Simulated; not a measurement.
# Pr3Mo: from a guess to a relaxed structure, part 2 of 3

Where does this trial cell of Pr3Mo go when cell and atoms are let free?

DFT PBE, scalar-relativistic, plane waves, PAW; 4f electrons in the core of a trivalent norm-conserving potential. The steps go on from the part before.

## (3) Coarse relaxation

Input file input.yaml:

```yaml
crystal:
  lattice:
    - [5.00517793, 0.0, 0.0]
    - [0.0, 5.00517793, 0.0]
    - [0.0, 0.0, 5.00517793]
  atoms:
    - { symbol: Pr, position: [0.0, 0.5, 0.5] }
    - { symbol: Pr, position: [0.5, 0.0, 0.5] }
    - { symbol: Pr, position: [0.5, 0.5, 0.0] }
    - { symbol: Mo, position: [0.5, 0.5, 0.5] }
basis:
  ecutwfc: 660
kpoints:
  mp_grid: { grid: [4, 4, 4] }
hamiltonian:
  xc: pbe
  pseudopotentials:
    kind: paw
    paw: { Pr: "pseudopotentials/pbe/nc/lanthanide_3plus/Pr.nc.paw" }
scf:
  occupations: { method: gaussian, width: 0.1 }
  lower_state_search: "off"
output:
  forces: true
  stress: true
  eigenvalues: true
relax:
  adjacent_minimum: "off"
  f_tol: 0.04
  max_steps: 70
  cell: { stress_tol: 0.4 }
```

Command:

```
dft run input.yaml --threads 1 --pin off --max-ram 2560MiB --backend cpu --events-out ev --progress --plain --runs-dir out
```

Log:

```text
Warning: RAYON_NUM_THREADS=1 ignored (pool sized by the plan → 1); use --threads N
Pr: read from a norm-conserving record beside PAW files; such a site has no one-centre terms, and under a hybrid no exact exchange with its core (scaled_semilocal), whatever hamiltonian.pseudopotentials.frozen_core_exchange says
Engine: dft, x86_64-unknown-linux-gnu
Pseudopotentials: kind: paw
Pseudopotential: Pr, nc, valence charge 11, recommended cutoff 653.07327 eV (normal), <dir>
Pseudopotential: Mo, paw, valence charge 14, recommended cutoff 420 eV (normal), Mo.paw
Functional definition: PBE
  parameter kappa = 0.804
  parameter beta = 0.06672455060314922
  exchange = pbe_x(kappa = kappa, mu = beta*pi^2/3)
  correlation = pbe_c(beta = beta)
Crystal: 4 atoms, lattice volume = 125.389 Å³
Basis set: ecut = 660 eV, 4801 PW (Γ), exchange–correlation on 90×90×90 points (8 copies of the dense FFT grid, shifted against one another)
Bands: 29, of which v1, the nominal top of the filled ones, is band 24 counted from 1 (23 counted from 0)
Symmetry: 48 space group operations
Space group: Pm-3m (ITA 221), of the structure as read, at distance tolerance 5.0e-5 Å
k-points: 10 of 64
Non-local potential: Pr, projectors of the file, l = 0: 2, l = 1: 2, l = 2: 2, l = 3: 1
Non-local potential: Mo, projectors of the file, l = 0: 3, l = 1: 2, l = 2: 2, l = 3: 1
PAW form: soft (Blöchl's): semilocal exchange-correlation on the pseudo side does not see the compensation charge
PAW one-centre angular grid: Mo, 590 points (default); XC on 64 Gauss nodes
Initial density: superposition of atomic densities (chi_scale 0.1, normalization cell, long waves kept (reshape's long-wave potential 0.00 eV rms))
Initial wavefunctions: pseudopotential atomic-orbital guess
Functional: x = pbe(κ = 0.804, μ = 0.2195149727645171), c = pbe(β = 0.06672455060314922)
SCF iter   1: F=—  HF=-7959.627076 eV  |F-HF|=—  |Δ(HF+E_count)|=         —  Δρ=5.10e-2  dr2=4.54e0  ethr=3.10e-3  ⟨swp⟩=5.6  Hψ=1108  notcnv=0
preconditioner: auto → Resta (q_TF=auto, 2.317 Å⁻¹)  ε∞=16.0  [insulator: Δε(μ)=0.160 eV  Ē_g=3.318 eV  σ=0.100 eV  W_gap=0.70  n_scr=26 (ndim 8)  ℏωp=12.8 eV  f_vac=0.000  D(μ)=4.32/eV (n_scr^D=26)  ε∞_Penn≈16.0]
SCF iter   2: F=—  HF=-7958.566541 eV  |F-HF|=—  |Δ(HF+E_count)|=    1.06e0  Δρ=2.35e-2  dr2=2.04e0  ethr=3.10e-3  ⟨swp⟩=2.1  Hψ=656  notcnv=0  defer=4
SCF iter   3: F=—  HF=-7958.096367 eV  |F-HF|=—  |Δ(HF+E_count)|=   4.70e-1  Δρ=1.32e-2  dr2=3.66e-1  ethr=3.10e-3  ⟨swp⟩=2.5  Hψ=415  notcnv=0  defer=4
SCF iter   4: F=—  HF=-7957.977882 eV  |F-HF|=—  |Δ(HF+E_count)|=   1.18e-1  Δρ=2.71e-3  dr2=2.02e-2  ethr=7.79e-4  ⟨swp⟩=2.8  Hψ=521  notcnv=0  defer=6
SCF iter   5: F=—  HF=-7957.973128 eV  |F-HF|=—  |Δ(HF+E_count)|=   4.75e-3  Δρ=7.14e-4  dr2=1.45e-3  ethr=4.30e-5  ⟨swp⟩=2.3  Hψ=380  notcnv=0  defer=6
SCF iter   6: F=—  HF=-7957.973061 eV  |F-HF|=—  |Δ(HF+E_count)|=   6.76e-5  Δρ=2.46e-4  dr2=1.81e-4  ethr=3.09e-6  ⟨swp⟩=2.1  Hψ=369  notcnv=0  defer=6
SCF iter   7: F=—  HF=-7957.973086 eV  |F-HF|=—  |Δ(HF+E_count)|=   2.54e-5  Δρ=9.96e-5  dr2=2.84e-5  ethr=3.85e-7  ⟨swp⟩=2.0  Hψ=364  notcnv=0  defer=6
SCF iter   8: F=—  HF=-7957.973025 eV  |F-HF|=—  |Δ(HF+E_count)|=   6.10e-5  Δρ=2.38e-5  dr2=1.40e-6  ethr=6.04e-8  ⟨swp⟩=2.0  Hψ=366  notcnv=0  defer=6
SCF iter   9: F=-7957.973025 eV  HF=-7957.973025 eV  |F-HF|=1.33e-8  |Δ(HF+E_count)|=   3.32e-7  Δρ=5.61e-6  dr2=4.68e-8  ethr=2.13e-10  ⟨swp⟩=7.6  Hψ=1573  notcnv=0
SCF 1 converged in 9 iterations: F = -7957.973025 eV  dr2 = 4.68e-8
relax step   1: F+E_penalty+E_count = -7957.97302532 eV  Δ(F+E_penalty+E_count) = +0.000e0 eV  max|allowed force component| = 1.703e-29 eV/Å  Δτ_max = 0.0000 Å  P = +24.415 GPa  Ω = 125.389 Å³  (9 SCF iters, dr2 threshold 1.00e-7 eV, accepted)
Crystal: 4 atoms, lattice volume = 144.635 Å³
Basis set: ecut = 660 eV, 5497 PW (Γ), exchange–correlation on 90×90×90 points (8 copies of the dense FFT grid, shifted against one another)
Initial density: handed on by an earlier stage of this run
Initial wavefunctions: those handed on with the density
iter 1 solved again at ethr=2.80e-3 eV; its pass at ethr=3.10e-3 eV (dr2=1.31e0 eV) is discarded
SCF iter   1: F=—  HF=-7960.105533 eV  |F-HF|=—  |Δ(HF+E_count)|=         —  Δρ=1.60e-2  dr2=1.31e0  ethr=2.80e-3  ⟨swp⟩=1.0  Hψ=1840  notcnv=0
preconditioner: auto → Kerker (q_TF=auto, 2.262 Å⁻¹)  [metal: Δε(μ)=0.053 eV  Ē_g=2.660 eV  σ=0.100 eV  W_gap=0.28  n_scr=26 (ndim 8)  ℏωp=12.0 eV  f_vac=0.006  D(μ)=6.14/eV (n_scr^D=56)]
SCF iter   2: F=—  HF=-7959.982087 eV  |F-HF|=—  |Δ(HF+E_count)|=   1.23e-1  Δρ=7.15e-3  dr2=3.17e-1  ethr=2.78e-3  ⟨swp⟩=1.4  Hψ=296  notcnv=0
preconditioner: auto → Resta (q_TF=auto, 2.262 Å⁻¹)  ε∞=20.2  [insulator: Δε(μ)=0.136 eV  Ē_g=2.729 eV  σ=0.100 eV  W_gap=0.58  n_scr=26 (ndim 8)  ℏωp=12.0 eV  f_vac=0.008  D(μ)=5.58/eV (n_scr^D=32)  ε∞_Penn≈20.2]
SCF iter   3: F=—  HF=-7959.939765 eV  |F-HF|=—  |Δ(HF+E_count)|=   4.23e-2  Δρ=1.83e-3  dr2=2.34e-2  ethr=6.74e-4  ⟨swp⟩=2.0  Hψ=375  notcnv=0  defer=1
SCF iter   4: F=—  HF=-7959.934033 eV  |F-HF|=—  |Δ(HF+E_count)|=   5.73e-3  Δρ=7.00e-4  dr2=1.81e-3  ethr=4.97e-5  ⟨swp⟩=2.6  Hψ=458  notcnv=0  defer=1
SCF iter   5: F=—  HF=-7959.933804 eV  |F-HF|=—  |Δ(HF+E_count)|=   2.29e-4  Δρ=2.67e-4  dr2=2.77e-4  ethr=3.86e-6  ⟨swp⟩=2.0  Hψ=375  notcnv=0  defer=1
SCF iter   6: F=—  HF=-7959.933740 eV  |F-HF|=—  |Δ(HF+E_count)|=   6.36e-5  Δρ=8.08e-5  dr2=1.83e-5  ethr=5.90e-7  ⟨swp⟩=2.4  Hψ=380  notcnv=0  defer=3
SCF iter   7: F=—  HF=-7959.933751 eV  |F-HF|=—  |Δ(HF+E_count)|=   1.09e-5  Δρ=2.50e-5  dr2=1.87e-6  ethr=3.90e-8  ⟨swp⟩=2.1  Hψ=367  notcnv=0  defer=3
SCF iter   8: F=-7959.933752 eV  HF=-7959.933752 eV  |F-HF|=1.31e-8  |Δ(HF+E_count)|=   4.09e-7  Δρ=4.35e-6  dr2=2.82e-8  ethr=8.51e-10  ⟨swp⟩=9.3  Hψ=1441  notcnv=0
SCF 2 converged in 8 iterations: F = -7959.933752 eV  dr2 = 2.82e-8
relax step   2: F+E_penalty+E_count = -7959.93375181 eV  Δ(F+E_penalty+E_count) = -1.961e0 eV  max|allowed force component| = 7.363e-30 eV/Å  Δτ_max = 0.0000 Å  P = +9.873 GPa  Ω = 144.635 Å³  energy of the carried Pulay correction = -3.652e-4 eV  (8 SCF iters, dr2 threshold 4.00e-7 eV, accepted)
Crystal: 4 atoms, lattice volume = 161.402 Å³
Basis set: ecut = 660 eV, 6235 PW (Γ), exchange–correlation on 90×90×90 points (8 copies of the dense FFT grid, shifted against one another)
iter 1 solved again at ethr=9.72e-4 eV; its pass at ethr=3.10e-3 eV (dr2=4.57e-1 eV) is discarded
SCF iter   1: F=—  HF=-7960.634008 eV  |F-HF|=—  |Δ(HF+E_count)|=         —  Δρ=8.69e-3  dr2=4.60e-1  ethr=9.72e-4  ⟨swp⟩=1.0  Hψ=1706  notcnv=0
preconditioner: auto → LDOS  [metal: Δε(μ)=0.049 eV  Ē_g=2.465 eV  σ=0.100 eV  W_gap=0.26  n_scr=26 (ndim 8)  ℏωp=11.3 eV  f_vac=0.015  D(μ)=6.35/eV (n_scr^D=56)  β→1.0]
SCF iter   2: F=—  HF=-7961.057969 eV  |F-HF|=—  |Δ(HF+E_count)|=   4.24e-1  Δρ=3.25e-2  dr2=4.32e0  ethr=9.72e-4  ⟨swp⟩=3.7  Hψ=667  notcnv=0  recentre
SCF iter   3: F=—  HF=-7960.587374 eV  |F-HF|=—  |Δ(HF+E_count)|=   4.71e-1  Δρ=4.12e-3  dr2=9.27e-2  ethr=9.72e-4  ⟨swp⟩=3.4  Hψ=713  notcnv=0  defer=3
SCF iter   4: F=—  HF=-7960.575482 eV  |F-HF|=—  |Δ(HF+E_count)|=   1.19e-2  Δρ=5.35e-4  dr2=6.62e-4  ethr=1.97e-4  ⟨swp⟩=2.0  Hψ=344  notcnv=0  defer=2
SCF iter   5: F=—  HF=-7960.575594 eV  |F-HF|=—  |Δ(HF+E_count)|=   1.12e-4  Δρ=1.77e-4  dr2=6.49e-5  ethr=1.41e-6  ⟨swp⟩=2.8  Hψ=524  notcnv=0  defer=2
SCF iter   6: F=—  HF=-7960.575526 eV  |F-HF|=—  |Δ(HF+E_count)|=   6.83e-5  Δρ=5.33e-5  dr2=4.06e-6  ethr=1.38e-7  ⟨swp⟩=2.1  Hψ=382  notcnv=0  defer=2
SCF iter   7: F=-7960.575527 eV  HF=-7960.575527 eV  |F-HF|=6.82e-8  |Δ(HF+E_count)|=   1.21e-6  Δρ=1.12e-5  dr2=1.41e-7  ethr=8.51e-10  ⟨swp⟩=9.8  Hψ=1531  notcnv=0
SCF 3 converged in 7 iterations: F = -7960.575527 eV  dr2 = 1.41e-7
relax step   3: F+E_penalty+E_count = -7960.57552700 eV  Δ(F+E_penalty+E_count) = -6.418e-1 eV  max|allowed force component| = 4.996e-30 eV/Å  Δτ_max = 0.0000 Å  P = +2.999 GPa  Ω = 161.402 Å³  energy of the carried Pulay correction = -6.437e-4 eV  (7 SCF iters, dr2 threshold 4.00e-7 eV, accepted)
Crystal: 4 atoms, lattice volume = 169.989 Å³
Basis set: ecut = 660 eV, 6619 PW (Γ), exchange–correlation on 90×90×90 points (8 copies of the dense FFT grid, shifted against one another)
iter 1 solved again at ethr=1.30e-4 eV; its pass at ethr=3.10e-3 eV (dr2=6.09e-2 eV) is discarded
SCF iter   1: F=—  HF=-7960.677994 eV  |F-HF|=—  |Δ(HF+E_count)|=         —  Δρ=3.05e-3  dr2=6.13e-2  ethr=1.30e-4  ⟨swp⟩=1.3  Hψ=1705  notcnv=0
preconditioner: auto → LDOS  [metal: Δε(μ)=0.092 eV  Ē_g=2.396 eV  σ=0.100 eV  W_gap=0.40  n_scr=26 (ndim 8)  ℏωp=11.0 eV  f_vac=0.019  D(μ)=5.84/eV (n_scr^D=32)  β→1.0]
SCF iter   2: F=—  HF=-7960.741045 eV  |F-HF|=—  |Δ(HF+E_count)|=   6.31e-2  Δρ=1.20e-2  dr2=6.41e-1  ethr=1.30e-4  ⟨swp⟩=3.0  Hψ=587  notcnv=0  recentre
SCF iter   3: F=—  HF=-7960.672533 eV  |F-HF|=—  |Δ(HF+E_count)|=   6.85e-2  Δρ=1.90e-3  dr2=2.22e-2  ethr=1.30e-4  ⟨swp⟩=2.9  Hψ=640  notcnv=0  defer=4
SCF iter   4: F=—  HF=-7960.669799 eV  |F-HF|=—  |Δ(HF+E_count)|=   2.73e-3  Δρ=4.56e-4  dr2=6.26e-4  ethr=4.71e-5  ⟨swp⟩=2.0  Hψ=332  notcnv=0  defer=4
SCF iter   5: F=—  HF=-7960.669726 eV  |F-HF|=—  |Δ(HF+E_count)|=   7.28e-5  Δρ=1.02e-4  dr2=2.42e-5  ethr=1.33e-6  ⟨swp⟩=2.0  Hψ=343  notcnv=0  defer=4
SCF iter   6: F=—  HF=-7960.669651 eV  |F-HF|=—  |Δ(HF+E_count)|=   7.58e-5  Δρ=3.73e-5  dr2=2.33e-6  ethr=5.16e-8  ⟨swp⟩=2.5  Hψ=492  notcnv=0  defer=3
SCF iter   7: F=-7960.669651 eV  HF=-7960.669651 eV  |F-HF|=1.83e-8  |Δ(HF+E_count)|=   4.11e-7  Δρ=7.15e-6  dr2=7.11e-8  ethr=8.51e-10  ⟨swp⟩=8.8  Hψ=1508  notcnv=0
SCF 4 converged in 7 iterations: F = -7960.669651 eV  dr2 = 7.11e-8
relax step   4: F+E_penalty+E_count = -7960.66965097 eV  Δ(F+E_penalty+E_count) = -9.412e-2 eV  max|allowed force component| = 4.207e-30 eV/Å  Δτ_max = 0.0000 Å  P = +0.613 GPa  Ω = 169.989 Å³  energy of the carried Pulay correction = -7.743e-4 eV  (7 SCF iters, dr2 threshold 4.00e-7 eV, accepted)
Crystal: 4 atoms, lattice volume = 172.612 Å³
Basis set: ecut = 660 eV, 6667 PW (Γ), exchange–correlation on 90×90×90 points (8 copies of the dense FFT grid, shifted against one another)
iter 1 solved again at ethr=1.11e-5 eV; its pass at ethr=3.10e-3 eV (dr2=5.23e-3 eV) is discarded
SCF iter   1: F=—  HF=-7960.675154 eV  |F-HF|=—  |Δ(HF+E_count)|=         —  Δρ=7.93e-4  dr2=4.24e-3  ethr=1.11e-5  ⟨swp⟩=2.1  Hψ=1631  notcnv=0
preconditioner: auto → LDOS  [insulator: Δε(μ)=0.146 eV  Ē_g=2.382 eV  σ=0.100 eV  W_gap=0.58  n_scr=26 (ndim 8)  ℏωp=10.9 eV  f_vac=0.019  D(μ)=5.77/eV (n_scr^D=32)  ε∞_Penn≈22.1  β→1.0]
SCF iter   2: F=—  HF=-7960.678720 eV  |F-HF|=—  |Δ(HF+E_count)|=   3.57e-3  Δρ=2.89e-3  dr2=3.81e-2  ethr=9.02e-6  ⟨swp⟩=2.7  Hψ=510  notcnv=0  recentre
SCF iter   3: F=—  HF=-7960.674819 eV  |F-HF|=—  |Δ(HF+E_count)|=   3.90e-3  Δρ=5.48e-4  dr2=1.91e-3  ethr=9.02e-6  ⟨swp⟩=2.7  Hψ=508  notcnv=0
SCF iter   4: F=—  HF=-7960.674605 eV  |F-HF|=—  |Δ(HF+E_count)|=   2.14e-4  Δρ=2.12e-4  dr2=1.43e-4  ethr=4.06e-6  ⟨swp⟩=2.0  Hψ=337  notcnv=0
SCF iter   5: F=—  HF=-7960.674497 eV  |F-HF|=—  |Δ(HF+E_count)|=   1.07e-4  Δρ=3.12e-5  dr2=2.18e-6  ethr=3.05e-7  ⟨swp⟩=2.1  Hψ=357  notcnv=0
SCF iter   6: F=-7960.674498 eV  HF=-7960.674498 eV  |F-HF|=2.10e-8  |Δ(HF+E_count)|=   2.95e-7  Δρ=1.29e-5  dr2=2.93e-7  ethr=8.51e-10  ⟨swp⟩=7.7  Hψ=1487  notcnv=0
SCF 5 converged in 6 iterations: F = -7960.674498 eV  dr2 = 2.93e-7
relax step   5: F+E_penalty+E_count = -7960.67449773 eV  Δ(F+E_penalty+E_count) = -4.847e-3 eV  max|allowed force component| = 1.611e-29 eV/Å  Δτ_max = 0.0000 Å  P = -0.009 GPa  Ω = 172.612 Å³  energy of the carried Pulay correction = -8.128e-4 eV  (6 SCF iters, dr2 threshold 4.00e-7 eV, accepted)
Basis set: ecut = 660 eV, 6667 PW (Γ), exchange–correlation on 96×96×96 points (8 copies of the dense FFT grid, shifted against one another)
Initial wavefunctions: pseudopotential atomic-orbital guess (no wavefunctions were taken with the density)
iter 1 solved again at ethr=1.72e-7 eV; its pass at ethr=3.10e-3 eV (dr2=8.09e-5 eV) is discarded
SCF iter   1: F=—  HF=-7960.692523 eV  |F-HF|=—  |Δ(HF+E_count)|=         —  Δρ=4.20e-4  dr2=2.57e-5  ethr=1.72e-7  ⟨swp⟩=4.4  Hψ=2080  notcnv=0
preconditioner: auto → LDOS  [insulator: Δε(μ)=0.161 eV  Ē_g=2.389 eV  σ=0.100 eV  W_gap=0.62  n_scr=26 (ndim 8)  ℏωp=10.9 eV  f_vac=0.019  D(μ)=5.74/eV (n_scr^D=32)  ε∞_Penn≈22.0  β→1.0]
SCF iter   2: F=—  HF=-7960.692757 eV  |F-HF|=—  |Δ(HF+E_count)|=   2.34e-4  Δρ=2.87e-5  dr2=2.38e-7  ethr=5.46e-8  ⟨swp⟩=2.0  Hψ=512  notcnv=0
SCF iter   3: F=—  HF=-7960.692945 eV  |F-HF|=—  |Δ(HF+E_count)|=   1.87e-4  Δρ=1.21e-5  dr2=6.75e-7  ethr=5.45e-12  ⟨swp⟩=8.8  Hψ=1598  notcnv=0
SCF iter   4: F=—  HF=-7960.692945 eV  |F-HF|=—  |Δ(HF+E_count)|=   5.19e-8  Δρ=6.75e-6  dr2=1.85e-7  ethr=5.06e-10  ⟨swp⟩=2.2  Hψ=488  notcnv=0
SCF iter   5: F=—  HF=-7960.692945 eV  |F-HF|=—  |Δ(HF+E_count)|=   1.83e-8  Δρ=1.70e-6  dr2=1.06e-8  ethr=3.94e-10  ⟨swp⟩=2.0  Hψ=335  notcnv=0
SCF iter   6: F=-7960.692945 eV  HF=-7960.692945 eV  |F-HF|=1.57e-10  |Δ(HF+E_count)|=  3.86e-10  Δρ=2.94e-7  dr2=2.42e-10  ethr=5.45e-12  ⟨swp⟩=5.0  Hψ=1060  notcnv=0
SCF 6 converged in 6 iterations: F = -7960.692945 eV  dr2 = 2.42e-10
relax step   6: F+E_penalty+E_count = -7960.69294459 eV  Δ(F+E_penalty+E_count) = -1.845e-2 eV  max|allowed force component| = 5.128e-30 eV/Å  Δτ_max = 0.0000 Å  P = +0.220 GPa  Ω = 172.612 Å³  stress off target by 2.20e-1 GPa  SCF on the basis re-selected at this cell (its energy is not comparable with the rows above)  (6 SCF iters)
basis re-selected at this cell: Δ(F+E_penalty+E_count) = -1.845e-2 eV, ΔP = +0.229 GPa vs the last step (what re-selecting the basis moved, of the pressure what is left beyond the Pulay correction that the steps carried, after the strain that the cell walked since its last selection, with what the two solves' SCF thresholds leave and, on support functions, any second-order correction that the steps lacked; it is no measure of the basis error at this ecutwfc). The dense FFT grid was sized anew with the basis: this SCF ran on 48×48×48 points, the steps before it on 45×45×45, so part of this shift can come from that change (see relax.cell in the input reference). This SCF's stress stands 2.20e-1 GPa from its target on what of the cell is left free (relax.cell.stress_tol is 4.00e-1 GPa) and its largest allowed force component is 5.13e-30 eV/Å (relax.f_tol is 4.00e-2 eV/Å): within both
SCF converged after 6 iterations
Free energy (F): -7960.692945 eV
Harris-Foulkes:  -7960.692945 eV  (|F-HF|=1.57e-10)
Internal energy: -7960.664232 eV  (E = F + TS)
E sigma→0 (E₀):  -7960.678588 eV
Entropy (-TS):   -0.028713 eV (-7.178 meV/atom)
Fermi energy:    7.753763 eV
--- Per-component energies (eV) ---
  E_band       = -537.641916
  E_kinetic    = 1145.843782
  E_local      = -4167.476132  (includes V_loc(G=0)·N_el)
  E_nonlocal   = 335.143523
  E_hartree    = 1522.022567
  E_xc         = -880.753905
  E_vxc        = -748.714727  (∫ρ·V_xc dr)
  E_paw        = -3203.037159  (= ΣΔE_a)
  E_vpaw       = -146.484421  (= ΣTr[D̂ρ^β])
  E_aug_tail   = -0.000004  (compensation charges beyond the density's cutoff)
  E_ewald      = -2712.406904
  E_smearing   = -0.028713  (= −TS)
  E_closure    = -0.000000  (closes the sum)
  Σ components = -7960.692945   (vs F -7960.692945, Δ=0.00e0)
--- Forces (eV/Å), atoms counted from 1 ---
  atom   1  Pr    -0.00000000     0.00000000     0.00000000
  atom   2  Pr    -0.00000000    -0.00000000    -0.00000000
  atom   3  Pr     0.00000000    -0.00000000     0.00000000
  atom   4  Mo     0.00000000     0.00000000     0.00000000
  max |Σ_I F_I| component: 1.31e-30 eV/Å
--- Stress (GPa, compression-positive) ---
        0.219869      -0.000000       0.000000
       -0.000000       0.219869       0.000000
        0.000000       0.000000       0.219869
  P = ⅓ Tr σ = 0.2199 GPa (2.199 kbar)
--- Band table (eV; the first three rows and the last of 10) ---
  k-point 0: bands = ["-52.2545", "-28.9027", "-28.8462", "-28.8462", "-26.5140", "-26.5140", "-26.5140", "-11.0049", "-11.0049", "-11.0049", "-10.8135", "-10.8135", "-10.8135", "-10.5912", "-10.5912", "-10.5912", "4.1937", "5.0578", "5.0578", "5.0578", "5.7848", "5.7848", "6.2820", "7.3844", "7.3844", "10.0219", "10.0219", "10.0219", "10.5040"]
  k-point 1: bands = ["-52.2544", "-28.9087", "-28.8699", "-28.8461", "-26.5139", "-26.5139", "-26.4668", "-10.9925", "-10.9762", "-10.9762", "-10.8276", "-10.8276", "-10.8172", "-10.7198", "-10.6125", "-10.6125", "4.5749", "5.0980", "5.4284", "5.4284", "5.8120", "6.1568", "6.7971", "7.3396", "7.7804", "9.4353", "9.4353", "9.7214", "9.8139"]
  k-point 2: bands = ["-52.2543", "-28.9236", "-28.8838", "-28.8460", "-26.5139", "-26.5139", "-26.4206", "-10.9365", "-10.9322", "-10.9322", "-10.8893", "-10.8569", "-10.8569", "-10.8209", "-10.6340", "-10.6340", "4.9183", "5.1399", "5.8356", "5.9627", "5.9627", "6.6670", "6.9126", "8.2961", "8.4546", "8.5500", "8.5500", "9.2735", "9.5880"]
  k-point 9: bands = ["-52.2540", "-28.9233", "-28.9233", "-28.9233", "-26.4206", "-26.4206", "-26.4206", "-11.2417", "-11.0465", "-11.0465", "-11.0465", "-10.7742", "-10.7742", "-10.6703", "-10.6703", "-10.6703", "6.4897", "6.4897", "6.4897", "6.9323", "7.2008", "7.2008", "7.2008", "8.6000", "8.6000", "8.7603", "8.7603", "8.7603", "9.0937"]
--- Relaxed structure (5 steps of the walk, 5 accepted, 1 SCFs on fresh bases) ---
  F+E_penalty+E_count = -7960.69294459 eV   max|allowed force component| = 5.128e-30 eV/Å   (the final SCF, on the basis selected at the relaxed cell)
  cell:  # Å, volume = 172.6115 Å³
    - [5.567880703045241, -1.411847081627622e-33, 3.530871564709932e-33]
    - [-8.98265763124359e-34, 5.567880703045241, 0.0]
    - [4.558034201716458e-33, 0.0, 5.567880703045241]
  atoms:
    - { symbol: Pr, position: [2.809610263248916e-46, 0.5, 0.5] }
    - { symbol: Pr, position: [0.5, -2.4354232038360087e-47, 0.5] }
    - { symbol: Pr, position: [0.5, 0.5, 1.8645206617603157e-47] }
    - { symbol: Mo, position: [0.5, 0.5, 0.5] }
```

Wall time 65 s (1 thread of AMD EPYC (Zen 3), shared host); peak memory 0.49 GiB.

Step by step:

```
step  energy from step 1 (eV/cell)  largest force component (eV/Å)  pressure (GPa)  volume (Å³)
   1                        0.0000                          0.0000           24.41       125.39
   2                       -1.9607                          0.0000            9.87       144.64
   3                       -2.6025                          0.0000            3.00       161.40
   4                       -2.6966                          0.0000            0.61       169.99
   5                       -2.7015                          0.0000           -0.01       172.61
   6                       -2.7199                          0.0000            0.22       172.61
```

Step 1 is the start. Step 6 repeats the geometry before it on a plane-wave basis chosen anew for that cell, so its energy need not be comparable with the rows above.

|  | before | after | change |
| --- | --- | --- | --- |
| a (Å) | 5.005 | 5.568 | +11.2 % |
| b (Å) | 5.005 | 5.568 | +11.2 % |
| c (Å) | 5.005 | 5.568 | +11.2 % |
| volume (Å³/atom) | 31.35 | 43.15 | +37.7 % |
| shortest distance (Å) | 2.503 | 2.784 | +11.2 % |
| space group (0.01 Å) | Pm-3m | Pm-3m | same |

The run keeps the 48 symmetry operations of the start, so it could not have lowered the symmetry.

## (4) Spin check on a coarse mesh

Input file input.yaml:

```yaml
crystal:
  lattice:
    - [5.567880703, 0.0, 0.0]
    - [0.0, 5.567880703, 0.0]
    - [0.0, 0.0, 5.567880703]
  atoms:
    - { symbol: Pr, position: [0.0, 0.5, 0.5] }
    - { symbol: Pr, position: [0.5, 0.0, 0.5] }
    - { symbol: Pr, position: [0.5, 0.5, 0.0] }
    - { symbol: Mo, position: [0.5, 0.5, 0.5], spin: 1.0 }
basis:
  ecutwfc: 660
kpoints:
  mp_grid: { grid: [4, 4, 4] }
hamiltonian:
  xc: pbe
  pseudopotentials:
    kind: paw
    paw: { Pr: "pseudopotentials/pbe/nc/lanthanide_3plus/Pr.nc.paw" }
scf:
  occupations: { method: gaussian, width: 0.1 }
  lower_state_search: "off"
output:
  forces: true
  stress: true
  eigenvalues: true
  populations: true
magnetization:
  spin_polarized: true
```

Command:

```
dft run input.yaml --threads 1 --pin off --max-ram 2560MiB --backend cpu --events-out ev --progress --plain --runs-dir out
```

Log, shortened:

```text
[...]
SCF converged after 20 iterations
Magnetization: -0.0002 μB (23.4999 up, 23.5001 down)
Absolute magnetization: 0.0002 μB (∫|ρ↑−ρ↓|, with the PAW one-centre terms)
Spin contamination: 0.0000 ħ² per cell (⟨S²⟩ above its minimum at these occupations)
[...]
        0.219865       0.000000       0.000000
       -0.000000       0.219865       0.000000
        0.000000       0.000000       0.219865
  P = ⅓ Tr σ = 0.2199 GPa (2.199 kbar)
--- Band table (eV; the first three rows and the last of 20) ---
[...]
--- Löwdin populations: 4 sites ---
  site symbol       q [e]    m [muB]
     0     Pr     10.9071    -0.0001
     1     Pr     10.9071    -0.0001
     2     Pr     10.9071    -0.0001
     3     Mo     14.1682     0.0000
  spilling = 0.002350 (of n_electrons = 47.000000)
```

Run time: 54 s. Hardware: 1 thread of AMD EPYC (Zen 3), shared host; peak memory 0.59 GiB.

By site:

```csv
atom,Löwdin electrons
Pr1,10.91
Pr2,10.91
Pr3,10.91
Mo4,14.17
```

The same cell is solved with trial moments on Mo. The largest site moment that stays is 0.00 μB and the cell's total 0.00 μB. The workflow keeps spin only above 0.25 μB on a site, so the next run goes without spin.

(Part 2 of 3 ends here.)
